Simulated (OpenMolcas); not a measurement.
**Os⁵⁺ among point charges: CASSCF and CASPT2 levels and susceptibility**

How does a field of 5 point charges split the states of Os⁵⁺, and what χT follows?

Program: OpenMolcas 26.06. Level of theory: state-averaged CASSCF and CASPT2, spin-orbit coupling by RASSI with atomic mean-field integrals. These are calculated values, not measurements, unless marked.

## 1. The system

* Species: Os⁵⁺ (osmium, Z = 76, 71 electrons)
* Basis: ANO-RCC-VDZP [7s6p4d2f1g], 68 functions
* Scalar Hamiltonian: DKH2, point nucleus
* Inactive shells: 1s 2s 2p 3s 3p 3d 4s 4p 4d 4f 5s 5p
* Active space: 3 electrons in 5 orbitals (5d)
* Some configurations of this space: 5d3
* Orbitals: optimised for each spin and parity, averaged over all roots

Outer shells as boxes (Hund's rule):

5d3
```
5d [↑ ][↑ ][↑ ][  ][  ]
```

The ion sits among 5 point charges of -2 e arranged as a trigonal bipyramid (D3h), 1.76 Å from the ion, with the axial distance 1.989 Å.

The work runs as a chain of OpenMolcas steps in one folder; each step below is one input file. Labels, J, g values, rates, χT and fits are worked out afterwards by a script from the matrices that RASSI stores.

## 2. Basis and integrals

The input, a.inp:

```
&GATEWAY
Coord
1

Os 0.0 0.0 0.0
Basis=ANO-RCC-VDZP
Group=NoSym
NoMove
AngMom=0.0 0.0 0.0
AMFI
XField
5 Angstrom 0
1.760000 0.000000 0.000000 -2.000000
-0.880000 1.524205 0.000000 -2.000000
-0.880000 -1.524205 0.000000 -2.000000
0.000000 0.000000 1.988800 -2.000000
0.000000 0.000000 -1.988800 -2.000000
&SEWARD
```

Command:

```
$ OMP_NUM_THREADS=1 MOLCAS_MEM=1689 MOLCAS_PROJECT=a pymolcas a.inp > a.log
```

The program printed:

```text
Basis set label: OS.ANO-RCC...7S6P4D2F1G.

      Electronic valence basis set:
      ------------------
      Associated Effective Charge  76.000000 au
      Associated Actual Charge     76.000000 au
      Nuclear Model: Point charge

      Shell  nPrim  nBasis  Cartesian Spherical Contaminant
         s      24       7        X
         p      21       6        X
         d      15       4                 X
         f      11       2                 X
         g       4       1                 X
                  Relativistic Douglas-Kroll-Hess integrals:
                    - DKH order of Hamiltonian: 2
                    - DKH order of Properties : 0
                  Atomic mean-field integrals
```

## 3. CASSCF: quartets, 10 roots

The input, a.inp:

```
&RASSCF
FileOrb=start.orb
Symmetry=1
Spin=4
nActEl=3 0 0
Inactive=34
Ras2=5
CIRoot=10 10 1
SDav=10
CIMx=300
Iter=120 100
PrWF=0.3
OrbListing=Nothing
MaxOrb=0
>>> COPY $Project.JobIph JOB001
```

start.orb holds the contracted functions of the basis, ordered by shell, or the orbitals of the step before.

The program printed, cut to the lines that bear on the results:

```text
[...]
      Number of active orbitals                  5
[...]
      Spin quantum number                      1.5
[...]
      Active orbitals                            5
[...]
      Number of CSFs                            10
      Number of root(s) required                10
[...]
      Convergence after  8 iterations
[...]
      Natural orbitals and occupation numbers for root  1
      sym 1:   1.000000   1.000000  -0.000000   1.000000  -0.000000
      Natural orbitals and occupation numbers for root  2
      sym 1:   0.000000   1.000000   0.000000   1.000000   1.000000
      Natural orbitals and occupation numbers for root  3
      sym 1:   0.795917   0.204083   0.204083   0.795917   1.000000
::    RASSCF root number  1 Total energy: -17246.64850167
::    RASSCF root number  2 Total energy: -17246.64850166
::    RASSCF root number  3 Total energy: -17246.61138763
[...]
::    RASSCF root number  7 Total energy: -17246.59473735
::    RASSCF root number  8 Total energy: -17246.55073984
::    RASSCF root number  9 Total energy: -17246.55073984
::    RASSCF root number 10 Total energy: -17246.54465486
```

## 4. Reference wave functions, doublets, 40 roots

The input, a.inp:

```
&RASSCF
FileOrb=start.orb
Symmetry=1
Spin=2
nActEl=3 0 0
Inactive=34
Ras2=5
CIRoot=40 40 1
SDav=40
CIMx=300
Iter=120 100
PrWF=0.3
OrbListing=Nothing
MaxOrb=0
>>> COPY $Project.JobIph JOB002
```

Command:

```
$ OMP_NUM_THREADS=1 MOLCAS_MEM=1689 MOLCAS_PROJECT=a pymolcas a.inp > a.log
```

The program printed, cut to the lines that bear on the results:

```text
[...]
      Number of active orbitals                  5
[...]
      Spin quantum number                      0.5
[...]
      Active orbitals                            5
[...]
      Number of CSFs                            40
      Number of root(s) required                40
[...]
      Convergence after  7 iterations
[...]
      Natural orbitals and occupation numbers for root  1
      sym 1:   0.181926   1.699222   0.007339   0.932437   0.179076
      Natural orbitals and occupation numbers for root  2
      sym 1:   0.176338   1.699222   0.007425   0.932437   0.184578
      Natural orbitals and occupation numbers for root  3
      sym 1:   0.506573   0.983342   0.015088   0.986276   0.508721
::    RASSCF root number  1 Total energy: -17246.58412939
::    RASSCF root number  2 Total energy: -17246.58412939
::    RASSCF root number  3 Total energy: -17246.57593760
[...]
::    RASSCF root number 27 Total energy: -17246.48327191
::    RASSCF root number 28 Total energy: -17246.48327190
::    RASSCF root number 29 Total energy: -17246.46787509
::    RASSCF root number 30 Total energy: -17246.46787509
```

## 5. RASSI: spin-orbit coupling between the states

The input, a.inp:

```
&RASSI
NrOfJobIphs=2 10 40
1 2 3 4 5 6 7 8 9 10
1 2 3 4 5 6 7 8 9 10 11 12 13 14 15 16 17 18 19 20 21 22 23 24 25 26 27
28 29 30 31 32 33 34 35 36 37 38 39 40
IphNames
JOB001
JOB002
EJob
SpinOrbit
DIPRint=1.0
SOCoupling=1000.0
Subsets=2
Property=9
'ANGMOM' 1 'ANGMOM' 2 'ANGMOM' 3 'MLTPL  1' 1 'MLTPL  1' 2 'MLTPL  1' 3
'AMFI' 1 'AMFI' 2 'AMFI' 3
SOProperty=3
'ANGMOM' 1 'ANGMOM' 2 'ANGMOM' 3
```

The program printed:

```text
SPIN-FREE ENERGIES:
  (Shifted by EMIN (a.u.) =     -17246.6485016730)

 SF State       Relative EMIN(au)   Rel lowest level(eV)    D:o, cm**(-1)      L_eff

     1             0.0000000000        0.0000000000              0.0000         3.0
     2             0.0000000146        0.0000003973              0.0032         3.0
     3             0.0371140384        1.0099244338           8145.5899         2.9
     4             0.0371140408        1.0099245001           8145.5904         2.9
     5             0.0489178890        1.3311235716          10736.2357         3.0
     6             0.0491601626        1.3377161723          10789.4086         3.0
     7             0.0537643213        1.4630017123          11799.9046         2.7
    11             0.0643722824        1.7516590398          14128.0829         3.9
    12             0.0643722830        1.7516590574          14128.0831         3.9
    13             0.0725640705        1.9745689502          15925.9726         4.3
    14             0.0725640705        1.9745689502          15925.9726         4.3
    15             0.0756078378        2.0573940766          16594.0023         3.8
    16             0.0756078502        2.0573944164          16594.0051         3.8
    17             0.0770855675        2.0976051520          16918.3265         3.6
    18             0.0901114657        2.4520578989          19777.1807         3.6
     8             0.0977618293        2.6602348983          21456.2415         1.1
     9             0.0977618335        2.6602350126          21456.2424         1.1
    19             0.1023375705        2.7847471589          22460.5006         4.1
    20             0.1023375782        2.7847473670          22460.5022         4.1
    10             0.1038468179        2.8258158716          22791.7421         1.6
    21             0.1050369039        2.8581997613          23052.9358         4.0
    22             0.1061224751        2.8877396582          23291.1911         4.0
    23             0.1119788248        3.0470990537          24576.5113         4.9
    24             0.1119788248        3.0470990537          24576.5113         4.9
    25             0.1207998812        3.2871322253          26512.5094         3.6
    26             0.1207998821        3.2871322514          26512.5096         3.6
    27             0.1219568244        3.3186142548          26766.4291         1.9
    28             0.1219568271        3.3186143263          26766.4297         1.9
    29             0.1274744695        3.4687570249          27977.4122         3.6
    30             0.1313486296        3.5741782934          28827.6921         4.9
    31             0.1320607969        3.5935573524          28983.9947         4.9
    32             0.1417327378        3.8567442724          31106.7404         3.6
    33             0.1417327410        3.8567443589          31106.7411         3.6
    34             0.1470382617        4.0011149319          32271.1683         2.6
    35             0.1538672399        4.1869408955          33769.9558         4.7
    36             0.1538672399        4.1869408955          33769.9558         4.7
    37             0.1652297651        4.4961309574          36263.7418         3.1
    38             0.1652297716        4.4961311330          36263.7432         3.1
    39             0.1806265842        4.9150997497          39642.9530         3.3
    40             0.1806265859        4.9150997952          39642.9534         3.3
Eigenvalues of complex Hamiltonian:
   -----------------------------------
  (Shifted by EMIN (a.u.) =     -17246.6485016730)

 SO State       Relative EMIN(au)   Rel lowest level(eV)    D:o, cm**(-1)     J-value

     1            -0.0440539208        0.0000000000              0.0000         1.9
     2            -0.0440539208        0.0000000000              0.0000         1.9
     3            -0.0416414507        0.0656466568            529.4760         1.5
     4            -0.0416414507        0.0656466568            529.4760         1.5
     5            -0.0156471342        0.7729880422           6234.5690         1.8
     6            -0.0156471342        0.7729880422           6234.5690         1.8
     7            -0.0021819576        1.1393941636           9189.8337         2.5
     8            -0.0021819576        1.1393941636           9189.8337         2.5
     9             0.0073615870        1.3990872437          11284.3996         2.2
    10             0.0073615870        1.3990872437          11284.3996         2.2
    11             0.0078728161        1.4129984961          11396.6015         2.2
    12             0.0078728161        1.4129984961          11396.6015         2.2
    13             0.0202745369        1.7504665108          14118.4646         2.8
    14             0.0202745369        1.7504665108          14118.4646         2.8
    15             0.0224593060        1.8099171055          14597.9659         3.3
    16             0.0224593060        1.8099171055          14597.9659         3.3
    17             0.0287771961        1.9818356530          15984.5825         3.4
    18             0.0287771961        1.9818356530          15984.5825         3.4
    19             0.0307658158        2.0359487525          16421.0341         2.8
    20             0.0307658158        2.0359487525          16421.0341         2.8
    21             0.0324716627        2.0823672108          16795.4242         2.5
    22             0.0324716627        2.0823672108          16795.4242         2.5
    23             0.0374295282        2.2172776042          17883.5499         3.4
    24             0.0374295282        2.2172776042          17883.5499         3.4
    25             0.0390823614        2.2622534880          18246.3049         2.7
    26             0.0390823614        2.2622534880          18246.3049         2.7
    27             0.0460522279        2.4519132164          19776.0138         1.8
    28             0.0460522279        2.4519132164          19776.0138         1.8
    29             0.0466484360        2.4681368649          19906.8663         2.4
    30             0.0466484360        2.4681368649          19906.8663         2.4
    31             0.0569864778        2.7494493134          22175.8042         2.8
    32             0.0569864778        2.7494493134          22175.8042         2.8
    33             0.0599755224        2.8307853613          22831.8237         3.2
    34             0.0599755224        2.8307853613          22831.8237         3.2
    35             0.0736661424        3.2033261090          25836.5675         2.3
    36             0.0736661424        3.2033261090          25836.5675         2.3
    37             0.0762246490        3.2729466207          26398.0948         3.5
    38             0.0762246490        3.2729466207          26398.0948         3.5
    39             0.0763527968        3.2764337008          26426.2200         3.3
    40             0.0763527968        3.2764337008          26426.2200         3.3
    41             0.0767090600        3.2861281172          26504.4107         3.6
Weights of the five most important spin-orbit-free states for each spin-orbit state.

 SO State  Total energy (au)           Spin-free states, spin, and weights
 -------------------------------------------------------------------------------------------------------
    1        -0.044054       1 1.5  0.3474    2 1.5  0.3474    3 1.5  0.0795    4 1.5  0.0795    7 1.5  0.0255
    2        -0.044054       1 1.5  0.3474    2 1.5  0.3474    3 1.5  0.0795    4 1.5  0.0795    7 1.5  0.0255
    3        -0.041641       1 1.5  0.2832    2 1.5  0.2832    5 1.5  0.0828    6 1.5  0.0823    4 1.5  0.0377
    4        -0.041641       1 1.5  0.2832    2 1.5  0.2832    5 1.5  0.0828    6 1.5  0.0823    4 1.5  0.0377
    5        -0.015647       2 1.5  0.3720    1 1.5  0.3720    5 1.5  0.0636    6 1.5  0.0630    3 1.5  0.0329
    6        -0.015647       2 1.5  0.3720    1 1.5  0.3720    5 1.5  0.0636    6 1.5  0.0630    3 1.5  0.0329
    7        -0.002182       3 1.5  0.2578    4 1.5  0.2578    7 1.5  0.1546    1 1.5  0.0818    2 1.5  0.0818
    8        -0.002182       3 1.5  0.2578    4 1.5  0.2578    7 1.5  0.1546    1 1.5  0.0818    2 1.5  0.0818
    9         0.007362       2 1.5  0.4145    1 1.5  0.4145    6 1.5  0.0395    5 1.5  0.0393   21 0.5  0.0367
   10         0.007362       2 1.5  0.4145    1 1.5  0.4145    6 1.5  0.0395    5 1.5  0.0393   21 0.5  0.0367
   11         0.007873       5 1.5  0.2556    6 1.5  0.2528    4 1.5  0.1220    3 1.5  0.1220    2 1.5  0.0461
   12         0.007873       5 1.5  0.2556    6 1.5  0.2528    4 1.5  0.1220    3 1.5  0.1220    2 1.5  0.0461
```

These steps took 12 s in all on 1 thread of Arm Neoverse V1, shared host.

States without spin-orbit coupling:

```
state  degeneracy  E (cm-1)  free-ion L (%)
   4E           2         0         F (100)
   4E           2      8146          F (96)
  4A1           1     10736         F (100)
  4A2           1     10789         F (100)
  4A2           1     11800          F (79)
   2E           2     14128          G (43)
   2E           2     15926          G (70)
   2E           2     16594          G (71)
  2A1           1     16918          G (77)
  2A2           1     19777          H (50)
   4E           2     21456          P (96)
   2E           2     22460          H (63)
  4A2           1     22792          P (79)
  2A2           1     23053          G (90)
  2A1           1     23291          G (90)
   2E           2     24577         H (100)
   2E           2     26513          G (44)
   2E           2     26766          P (64)
  2A2           1     27977          H (47)
  2A1           1     28828          H (91)
  2A2           1     28984          H (91)
   2E           2     31107          H (46)
  2A1           1     32271          D (77)
   2E           2     33770          H (70)
```

With spin-orbit coupling:

| E (cm-1) | Degeneracy | Label | 2S+1 | g |
| --- | --- | --- | --- | --- |
| 0.0 | 2 | E1/2 | 4 | 0.80 0.80 1.28 |
| 529.5 | 2 | E3/2 | 4 | 0.00 0.00 1.97 |
| 6235 | 2 | E1/2 | 4 | 0.00 0.00 5.81 |
| 9190 | 2 | E1/2 | 4 | 1.98 3.06 3.06 |
| 11284 | 2 | E1/2 | 4 | 0.01 0.01 9.57 |
| 11397 | 2 | E3/2 | 4 | 0.00 0.00 1.65 |
| 14118 | 2 | E3/2 | 4 | 0.00 0.00 4.48 |
| 14598 | 2 | E1/2 | 4 | 1.28 4.43 4.43 |
| 15985 | 2 | E3/2 | 4 | 0.00 0.00 2.75 |
| 16421 | 2 | E1/2 | 4 | 0.01 0.01 6.19 |
| 16795 | 2 | E1/2 | 2 | 0.24 0.24 6.79 |
| 17884 | 2 | E1/2 | 4 | 0.22 0.22 5.05 |
| 18246 | 2 | E1/2 | 2 | 0.26 0.26 1.89 |
| 19776 | 2 | E3/2 | 2 | 0.00 0.00 10.45 |
| 19907 | 2 | E1/2 | 4 | 1.84 2.66 2.66 |
| 22176 | 2 | E3/2 | 2 | 0.00 0.00 3.48 |
| 22832 | 2 | E1/2 | 2 | 0.72 0.72 0.83 |
| 25837 | 2 | E1/2 | 4 | 0.10 0.10 7.18 |
| 26398 | 2 | E1/2 | 2 | 0.16 0.16 6.30 |
| 26426 | 2 | E1/2 | 2 | 1.19 1.19 1.28 |
| 26504 | 2 | E3/2 | 4 | 0.00 0.00 4.41 |
| 27897 | 2 | E3/2 | 2 | 0.00 0.00 3.33 |
| 29949 | 2 | E3/2 | 2 | 0.00 0.00 9.53 |
| 30132 | 2 | E1/2 | 2 | 1.70 3.11 3.11 |

The table of states holds 24 of 33 computed; the rest, higher up, is left out. Labels of spin-orbit levels are those of the rotation subgroup (D3 for D3h). Principal g values are given for doublets only; a zero marks a field direction without first-order Zeeman splitting.

Powder χT (cm³ K/mol): 0.09 at 2 K, 0.09 at 5 K, 0.09 at 10 K, 0.09 at 20 K, 0.10 at 50 K, 0.11 at 100 K, 0.11 at 150 K, 0.12 at 200 K, 0.13 at 250 K, 0.14 at 300 K.

(Part 1 of 2 ends here.)
